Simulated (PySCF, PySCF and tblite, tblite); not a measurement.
# C₄H₁₀O₂Si: a path driven as a shift of bonds, and NMR exchange

Aim: the barrier and rate of a shift of bonds in C₄H₁₀O₂Si (`C=CC[Si@@H](O)OC`), and what it does to NMR lines.

Computed with tblite 0.8.0 (tight binding) and PySCF 2.14.0 (DFT, with response routines of our own); each step states its level. Atoms count from 0 throughout.

### 1 The molecule as given

17 atoms, charge 0, multiplicity 1; geometry from: force field or distance geometry start.

Bonds of the start (Å): C0–C1 1.35, C0–H7 1.08, C0–H8 1.09, C1–C2 1.50, C1–H9 1.08, C2–H10 1.11, C2–H11 1.09, C2–Si3 1.90, C6–H14 1.10, C6–H15 1.08, C6–H16 1.10, O4–H13 0.97, O5–C6 1.42, Si3–H12 1.47, Si3–O4 1.65, Si3–O5 1.67.

### 2 GFN2-xTB relaxation, start minimum

Job settings and geometry (Å):

```
{"job": {"xc": "GFN2-xTB", "basis": "xTB", "kind": "relax"}, "charge": 0, "multiplicity": 1}
C     -1.039100    -1.808400     1.653900
C     -1.385400    -0.919100     0.693500
C     -1.095900     0.551600     0.794500
Si     0.014800     1.266500    -0.565400
O      0.088100     2.916000    -0.494100
O      1.578800     0.707200    -0.447900
C      1.913200    -0.526500    -1.060500
H     -1.280400    -2.854500     1.548800
H     -0.530800    -1.505100     2.564200
H     -1.911700    -1.282100    -0.176400
H     -2.069600     1.077800     0.737200
H     -0.669300     0.804400     1.765200
H     -0.528100     0.879600    -1.873500
H      0.839300     3.264000     0.009400
H      1.359600    -1.351300    -0.599000
H      1.727600    -0.500500    -2.124900
H      2.981900    -0.707500    -0.898600
```

The run is started by

```
OMP_NUM_THREADS=1 python ens_run.py task.json out
```

One launch serves the whole session.

The program printed:

```text
step      E/eV     max force
  0    -641.42876    2.021
  1    -641.48874    1.563
  2    -641.52030    0.368
  3    -641.53282    0.354
  4    -641.54696    0.285
  5    -641.55295    0.269
  6    -641.55963    0.194
  7    -641.56452    0.194
  8    -641.56958    0.182
  9    -641.57381    0.167
 10    -641.57895    0.162
 11    -641.58527    0.250
 12    -641.59206    0.250
 13    -641.59697    0.156
 14    -641.59956    0.110
 15    -641.60145    0.103
 16    -641.60391    0.158
 17    -641.60656    0.168
 18    -641.60902    0.128
 19    -641.61119    0.113
 20    -641.61321    0.129
 21    -641.61490    0.104
 22    -641.61612    0.076
 23    -641.61707    0.096
 24    -641.61827    0.105
 25    -641.62008    0.120
 26    -641.62238    0.133
 27    -641.62436    0.132
 28    -641.62574    0.097
 29    -641.62674    0.093
 30    -641.62782    0.097
 31    -641.62886    0.068
 32    -641.62956    0.051
 33    -641.63014    0.060
 34    -641.63080    0.072
 35    -641.63152    0.069
 36    -641.63224    0.066
 37    -641.63298    0.075
 38    -641.63391    0.072
 39    -641.63508    0.160
 40    -641.63666    0.136
 41    -641.63843    0.118
 42    -641.64057    0.099
 43    -641.64192    0.103
 44    -641.64422    0.119
 45    -641.64585    0.107
 46    -641.64733    0.092
 47    -641.64812    0.163
 48    -641.64911    0.145
 49    -641.65001    0.118
 50    -641.65074    0.089
 51    -641.65185    0.076
 52    -641.65281    0.082
 53    -641.65350    0.071
 54    -641.65382    0.166
 55    -641.65443    0.048
 56    -641.65492    0.048
 57    -641.65551    0.032
 58    -641.65569    0.029
 59    -641.65592    0.025
 60    -641.65608    0.029
 61    -641.65623    0.036
 62    -641.65634    0.029
 63    -641.65643    0.029
 64    -641.65652    0.020
 65    -641.65661    0.019
 66    -641.65668    0.013
 67    -641.65670    0.011
 68    -641.65672    0.012
 69    -641.65675    0.013
 70    -641.65678    0.018
 71    -641.65682    0.015
 72    -641.65686    0.019
 73    -641.65691    0.020
 74    -641.65697    0.018
 75    -641.65706    0.023
 76    -641.65713    0.019
 77    -641.65718    0.017
 78    -641.65721    0.013
 79    -641.65724    0.015
 80    -641.65728    0.016
 81    -641.65734    0.019
 82    -641.65741    0.019
 83    -641.65748    0.019
 84    -641.65756    0.020
 85    -641.65763    0.019
 86    -641.65769    0.016
 87    -641.65772    0.014
 88    -641.65774    0.013
 89    -641.65777    0.014
 90    -641.65779    0.016
 91    -641.65782    0.011
 92    -641.65784    0.011
 93    -641.65786    0.013
 94    -641.65788    0.016
 95    -641.65791    0.015
 96    -641.65794    0.013
 97    -641.65796    0.009
 98    -641.65797    0.015
 99    -641.65799    0.017
100    -641.65801    0.013
101    -641.65803    0.011
102    -641.65805    0.009
103    -641.65806    0.011
104    -641.65807    0.012
105    -641.65809    0.009
106    -641.65810    0.008
107    -641.65812    0.011
108    -641.65813    0.012
109    -641.65814    0.010
110    -641.65815    0.007
111    -641.65815    0.005
112    -641.65816    0.008
113    -641.65816    0.008
114    -641.65817    0.006
115    -641.65818    0.006
116    -641.65818    0.005
117    -641.65818    0.006
118    -641.65819    0.004
119    -641.65819    0.005
120    -641.65819    0.005
121    -641.65820    0.005
122    -641.65820    0.004
123    -641.65820    0.004
124    -641.65821    0.004
125    -641.65821    0.004
126    -641.65821    0.005
127    -641.65821    0.005
128    -641.65822    0.005
129    -641.65822    0.005
130    -641.65823    0.008
131    -641.65823    0.010
132    -641.65824    0.010
133    -641.65825    0.007
134    -641.65826    0.009
135    -641.65827    0.007
136    -641.65828    0.006
137    -641.65828    0.005
138    -641.65829    0.007
139    -641.65829    0.007
140    -641.65830    0.006
141    -641.65830    0.008
142    -641.65831    0.006
143    -641.65831    0.005
144    -641.65832    0.004
145    -641.65832    0.004
146    -641.65832    0.006
147    -641.65833    0.008
148    -641.65833    0.008
149    -641.65834    0.005
150    -641.65834    0.005
151    -641.65834    0.006
152    -641.65835    0.008
153    -641.65835    0.008
154    -641.65835    0.005
155    -641.65836    0.004
156    -641.65836    0.004
157    -641.65837    0.008
158    -641.65838    0.007
159    -641.65838    0.005
160    -641.65839    0.006
161    -641.65839    0.008
162    -641.65840    0.010
163    -641.65841    0.009
164    -641.65842    0.008
165    -641.65843    0.010
166    -641.65844    0.009
167    -641.65845    0.008
168    -641.65846    0.007
169    -641.65846    0.005
170    -641.65847    0.005
171    -641.65847    0.004
172    -641.65847    0.005
173    -641.65848    0.005
174    -641.65848    0.003
175    -641.65848    0.002
```

Hardware: 1 thread of Arm Neoverse V1, shared host.

The energy fell by 0.230 eV, and the atoms moved 0.28 Å (root mean square).

### 3 Relaxed scan, to the middle

Job settings and geometry (Å):

```
{"job": {"xc": "GFN2-xTB", "basis": "xTB", "coordinate": [["d", [3, 2], 1], ["d", [3, 0], -1]], "kind": "drive"}, "charge": 0, "multiplicity": 1}
C     -0.883583    -1.820614     1.442030
C     -1.374512    -0.885663     0.647243
C     -1.154591     0.575597     0.816389
Si    -0.059315     1.311391    -0.562759
O      0.146154     2.874493    -0.190141
O      1.449933     0.702066    -0.602396
C      1.850846    -0.611860    -0.856380
H     -1.055968    -2.869842     1.269407
H     -0.288258    -1.572086     2.306195
H     -1.969819    -1.168331    -0.212317
H     -2.116859     1.088057     0.804377
H     -0.694122     0.769304     1.786577
H     -0.693795     1.163614    -1.876429
H      0.938631     3.324256    -0.471584
H      1.350341    -1.310334    -0.183612
H      1.618745    -0.890939    -1.886922
H      2.929173    -0.667080    -0.703279
```

The program printed:

```text
point  coordinate     E/eV
  0     -1.750     -641.64603
  1     -1.598     -641.61513
  2     -1.447     -641.56171
  3     -1.296     -641.48897
  4     -1.150     -641.38635
  5     -1.006     -641.24838
  6     -0.864     -641.06736
  7     -0.717     -640.95000
  8     -0.575     -640.75839
  9     -0.433     -640.44955
 10     -0.283     -640.08820
 11      0.000     -639.81230
```

The highest point is number 11, 42.3 kcal/mol above the first.

### 4 Relaxed scan, from the middle, back

Job settings and geometry (Å):

```
{"job": {"xc": "GFN2-xTB", "basis": "xTB", "coordinate": [["d", [3, 2], 1], ["d", [3, 0], -1]], "kind": "drive"}, "charge": 0, "multiplicity": 1}
C     -0.876196    -1.404214     0.186941
C     -1.568054    -0.300742     0.698292
C     -0.967555     0.687213     1.489651
Si    -0.235392     0.604404    -0.659454
O     -0.580858     2.164806    -0.958293
O      1.341545     0.525338    -0.326467
C      2.204111    -0.573135    -0.299576
H     -1.409989    -2.129299    -0.401641
H     -0.039771    -1.796270     0.740892
H     -2.559466    -0.104188     0.309209
H     -1.582816     1.503236     1.832095
H     -0.166899     0.409950     2.156374
H     -0.558843     0.165660    -2.017771
H     -0.411854     2.860522    -0.327641
H      2.315007    -0.932757     0.726231
H      1.847999    -1.387384    -0.932263
H      3.176628    -0.240954    -0.664097
```

The program printed:

```text
point  coordinate     E/eV
  0     -0.271     -640.06513
  1     -0.425     -640.43433
  2     -0.570     -640.74779
  3     -0.707     -641.00071
  4     -0.846     -641.20751
  5     -0.985     -641.38238
  6     -1.122     -641.48897
  7     -1.260     -641.54333
```

Hardware: 1 thread of Arm Neoverse V1, shared host.

### 5 Relaxed scan, from the middle, on

job is that of step 4.

The program printed:

```text
point  coordinate     E/eV
  0      0.245     -640.03423
  1      0.426     -640.43315
  2      0.570     -640.75177
  3      0.708     -641.00548
  4      0.844     -641.20456
  5      0.981     -641.35141
  6      1.120     -641.44938
  7      1.261     -641.50314
```

Hardware: 1 thread of Arm Neoverse V1, shared host.

### 6 Nudged elastic band, leg 1

Job settings and geometry (Å):

```
{"job": {"xc": "GFN2-xTB", "basis": "xTB", "kind": "neb"}, "charge": 0, "multiplicity": 1}
C     -1.909458    -1.830935     0.184201
C     -1.127786    -0.974992     0.818407
C     -1.194883     0.504080     0.673605
Si     0.121526     1.159083    -0.545055
O     -0.000810     2.774016    -0.517950
O      1.664220     0.866536    -0.110127
C      2.306097    -0.360044     0.068044
H     -1.810311    -2.896484     0.304274
H     -2.688519    -1.494264    -0.479786
H     -0.351448    -1.345983     1.476504
H     -2.180765     0.796262     0.314984
H     -1.045468     0.976504     1.645889
H     -0.113989     0.619670    -1.886809
H      0.756803     3.308662    -0.741341
H      2.119208    -0.743331     1.073775
H      1.962058    -1.099184    -0.657688
H      3.378163    -0.201015    -0.058650
```

The program printed:

```text
image   E - E0 / eV
  0       0.0000
  1       0.0630
  2       0.1002
  3       0.5873
  4       0.1284
  5       0.0266
  6      -0.0078
```

The run did not converge, so its numbers are no properties of the molecule.

### 7 Saddle search, leg 1

Job settings and geometry (Å):

```
{"job": {"xc": "GFN2-xTB", "basis": "xTB", "kind": "saddle"}, "charge": 0, "multiplicity": 1}
C     -0.871937    -1.407283     0.095618
C     -1.563795    -0.303812     0.606969
C     -0.963296     0.684143     1.398329
Si    -0.231133     0.601335    -0.750777
O     -0.576599     2.161736    -1.049616
O      1.345804     0.522268    -0.417789
C      2.208370    -0.576205    -0.390898
H     -1.405729    -2.132368    -0.492963
H     -0.035512    -1.799340     0.649570
H     -2.555207    -0.107258     0.217886
H     -1.578557     1.500166     1.740773
H     -0.162640     0.406880     2.065051
H     -0.554584     0.162590    -2.109094
H     -0.407595     2.857452    -0.418963
H      2.319266    -0.935826     0.634909
H      1.852258    -1.390454    -1.023585
H      3.180887    -0.244024    -0.755419
```

The program printed:

```text
step      E/eV     max force
  0    -639.81230   0.0877
  1    -639.82234   0.0458
  2    -639.82344   0.2250
  3    -639.82416   0.0163
  4    -639.82526   0.0703
  5    -639.82470   0.0073
  6    -639.82540   0.0113
  7    -639.82590   0.0232
  8    -639.82627   0.0439
  9    -639.82656   0.0275
 10    -639.82667   0.0260
 11    -639.82672   0.0032
lowest wavenumbers (cm-1): -410.7 61.8 95.3 132.7 166.1 208.4
```

Hardware: 1 thread of Arm Neoverse V1, shared host.

Point group C1; 1 imaginary mode, 411i cm⁻¹, carried by C0, Si3, C2, C1. It was not shown to link both ends.

### 8 Saddle search, leg 1

Job settings and geometry (Å):

```
{"job": {"xc": "GFN2-xTB", "basis": "xTB", "kind": "saddle"}, "charge": 0, "multiplicity": 1}
C     -0.741269    -1.044981     0.052540
C     -1.895202    -0.339333     0.646085
C     -1.717517     0.542418     1.622584
Si     0.036953     0.505981    -0.946916
O     -0.344056     2.077789    -0.722566
O      1.632968     0.515204    -0.634312
C      2.419176    -0.631300    -0.515025
H     -1.053248    -1.973189    -0.443014
H     -0.010937    -1.351715     0.801359
H     -2.833308    -0.379942     0.120479
H     -2.490079     1.231844     1.884670
H     -0.788510     0.566165     2.163535
H     -0.303874     0.339372    -2.344817
H      0.199249     2.712406    -0.247242
H      2.752087    -0.697798     0.524743
H      1.856198    -1.530747    -0.779864
H      3.281369    -0.542174    -1.182238
```

The program printed:

```text
step      E/eV     max force
  0    -641.04610   0.7468
  1    -641.24397   0.5483
  2    -641.34729   0.4787
  3    -641.41711   0.4215
  4    -641.46017   0.5902
  5    -641.49804   0.4932
  6    -641.52380   0.3032
  7    -641.53794   0.2564
  8    -641.54466   0.2921
  9    -641.54780   0.1888
 10    -641.55037   0.2116
 11    -641.55656   0.1202
 12    -641.55982   0.1245
 13    -641.56196   0.1524
 14    -641.56119   0.2336
 15    -641.56257   0.3473
 16    -641.56463   0.1262
 17    -641.56388   0.0941
 18    -641.56404   0.1356
 19    -641.56465   0.0672
 20    -641.56422   0.0584
 21    -641.56211   0.1491
 22    -641.56465   0.1061
 23    -641.56427   0.0303
 24    -641.56408   0.0149
 25    -641.56451   0.0156
 26    -641.56481   0.0581
 27    -641.56473   0.0129
 28    -641.56488   0.0188
 29    -641.56506   0.0318
 30    -641.56522   0.0117
 31    -641.56535   0.0125
 32    -641.56550   0.0176
 33    -641.56550   0.0300
 34    -641.56567   0.0236
 35    -641.56588   0.0394
 36    -641.56590   0.0298
 37    -641.56613   0.0659
 38    -641.56609   0.0171
 39    -641.56650   0.0049
 40    -641.56722   0.0088
 41    -641.56756   0.0141
 42    -641.56798   0.0267
 43    -641.56831   0.0169
 44    -641.56949   0.0142
 45    -641.57116   0.0717
 46    -641.56987   0.0110
 47    -641.57051   0.0248
 48    -641.57108   0.0437
 49    -641.57226   0.0181
 50    -641.57241   0.0951
 51    -641.57260   0.0088
 52    -641.57304   0.0219
 53    -641.57320   0.0450
 54    -641.57321   0.0057
 55    -641.57346   0.0091
 56    -641.57394   0.0057
 57    -641.57461   0.0067
 58    -641.57528   0.0088
 59    -641.57596   0.0073
 60    -641.57692   0.0105
 61    -641.57790   0.0073
 62    -641.57924   0.0145
 63    -641.58058   0.0167
 64    -641.58190   0.0159
 65    -641.58364   0.0263
 66    -641.58537   0.0178
 67    -641.58731   0.0496
 68    -641.58629   0.0075
 69    -641.58745   0.0170
 70    -641.58852   0.0198
lowest wavenumbers (cm-1): -93.2 39.0 62.1 89.8 134.7 161.5
```

The run did not converge, so its numbers are no properties of the molecule.

Point group C1; 1 imaginary mode, 93i cm⁻¹, carried by H14, H16, H15.

### 9 DFT refinement, start: PBE0-D3(BJ)/def2-SVP

Job settings and geometry (Å):

```
{"job": {"xc": "PBE0", "basis": "def2-SVP", "kind": "refine"}, "charge": 0, "multiplicity": 1}
C     -1.909458    -1.830935     0.184201
C     -1.127786    -0.974992     0.818407
C     -1.194883     0.504080     0.673605
Si     0.121526     1.159083    -0.545055
O     -0.000810     2.774016    -0.517950
O      1.664220     0.866536    -0.110127
C      2.306097    -0.360044     0.068044
H     -1.810311    -2.896484     0.304274
H     -2.688519    -1.494264    -0.479786
H     -0.351448    -1.345983     1.476504
H     -2.180765     0.796262     0.314984
H     -1.045468     0.976504     1.645889
H     -0.113989     0.619670    -1.886809
H      0.756803     3.308662    -0.741341
H      2.119208    -0.743331     1.073775
H      1.962058    -1.099184    -0.657688
H      3.378163    -0.201015    -0.058650
```

The program printed:

```text
step      E/eV     max force
  0    -16262.88545   1.2718
  1    -16262.99849   0.5694
  2    -16263.01776   0.4732
  3    -16263.01441   0.6203
  4    -16263.02218   0.1486
  5    -16263.02416   0.2400
  6    -16263.02622   0.1622
  7    -16263.02363   0.1968
  8    -16263.02801   0.1304
  9    -16263.02970   0.1132
 10    -16263.03190   0.0706
 11    -16263.03309   0.1754
 12    -16263.03358   0.1205
 13    -16263.03167   0.2705
 14    -16263.03510   0.0573
 15    -16263.03559   0.1139
 16    -16263.03629   0.0389
 17    -16263.03673   0.2133
 18    -16263.03727   0.1220
 19    -16263.03730   0.1585
 20    -16263.03794   0.1500
 21    -16263.03790   0.1182
 22    -16263.03876   0.0485
 23    -16263.03880   0.0978
 24    -16263.03907   0.0561
```

Wall time 6.5 min (1 thread of Arm Neoverse V1, shared host); peak memory 0.63 GiB.

Diagnosis: The run ended before it met its thresholds. Numbers from the part that failed are no properties of the molecule.

### 10 Shieldings, start: PBE0/pcSseg-1

The job, as its differences from that of step 9:

```diff
@@ -1,2 +1,2 @@
-{"job": {"xc": "PBE0", "basis": "def2-SVP", "kind": "refine"}, "charge": 0, "multiplicity": 1}
+{"job": {"kind": "nmr", "xc": "PBE0", "basis": "pcSseg-1", "pop": false}, "charge": 0, "multiplicity": 1}
 C     -1.909458    -1.830935     0.184201
```

The program printed:

```text
coarse grid: 14344 points
cycle   1  E = -597.6895479718  dE =  8.328e-01  |g| = 9.501e-01  |ddm| = 3.594e+00
cycle   2  E = -597.5216252074  dE =  1.679e-01  |g| = 1.356e+00  |ddm| = 1.725e+00
cycle   3  E = -597.8535407861  dE = -3.319e-01  |g| = 1.065e-01  |ddm| = 1.148e+00
cycle   4  E = -597.8556294955  dE = -2.089e-03  |g| = 4.178e-02  |ddm| = 1.098e-01
cycle   5  E = -597.8560291005  dE = -3.996e-04  |g| = 1.064e-02  |ddm| = 3.882e-02
cycle   6  E = -597.8560473151  dE = -1.821e-05  |g| = 4.535e-03  |ddm| = 1.012e-02
cycle   7  E = -597.8560517055  dE = -4.390e-06  |g| = 5.428e-04  |ddm| = 3.554e-03
final grid: 132896 points
cycle   8  E = -597.9175982672  dE = -2.722e-05  |g| = 1.125e-02  |ddm| = 2.253e-02
cycle   9  E = -597.9175779263  dE =  2.034e-05  |g| = 1.546e-02  |ddm| = 1.719e-02
cycle  10  E = -597.9176232960  dE = -4.537e-05  |g| = 1.338e-03  |ddm| = 1.041e-02
cycle  11  E = -597.9176236691  dE = -3.730e-07  |g| = 1.729e-04  |ddm| = 1.130e-03
cycle  12  E = -597.9176236737  dE = -4.610e-09  |g| = 1.017e-04  |ddm| = 2.227e-04
cycle  13  E = -597.9176236757  dE = -2.011e-09  |g| = 2.580e-05  |ddm| = 9.006e-05
cycle  14  E = -597.9176236758  dE = -1.401e-10  |g| = 5.865e-06  |ddm| = 2.400e-05
converged SCF energy = -597.9176236758

GIAO shielding tensors (ppm)
atom      isotropic    diamagn.    paramagn.     s11        s22        s33       span
  0 C       65.840     254.226    -188.386    -47.168     87.623    157.064    204.233
  1 C       47.372     258.816    -211.445    -74.504     52.799    163.820    238.324
  2 C      156.425     256.267     -99.842    134.935    158.646    175.694     40.759
  3 Si     369.730     880.100    -510.370    352.807    373.249    383.135     30.328
  4 O      291.944     386.948     -95.004    257.050    305.915    312.867     55.817
  5 O      311.423     398.045     -86.622    267.797    314.454    352.018     84.221
  6 C      134.531     245.202    -110.670    106.189    115.502    181.902     75.713
  7 H       26.471      30.141      -3.670     23.205     25.670     30.540      7.335
  8 H       26.416      31.728      -5.312     22.928     25.724     30.596      7.668
  9 H       25.566      33.986      -8.419     23.717     24.560     28.423      4.707
 10 H       29.892      32.239      -2.347     25.858     29.581     34.236      8.378
 11 H       29.830      31.931      -2.102     26.511     28.543     34.434      7.923
 12 H       26.858      31.265      -4.407     23.809     24.812     31.953      8.143
 13 H       29.970      30.822      -0.852     21.670     24.910     43.330     21.660
 14 H       27.866      31.053      -3.187     23.583     26.324     33.691     10.108
 15 H       28.044      31.093      -3.049     24.387     26.132     33.614      9.226
 16 H       27.828      28.105      -0.277     23.233     25.757     34.492     11.259
```

Wall time 21 s (1 thread of Arm Neoverse V1, shared host); peak memory 0.84 GiB.

This run: HOMO -7.04 eV, LUMO 0.26 eV; dipole 1.57 D.

(Continued in part 2 of 2.)
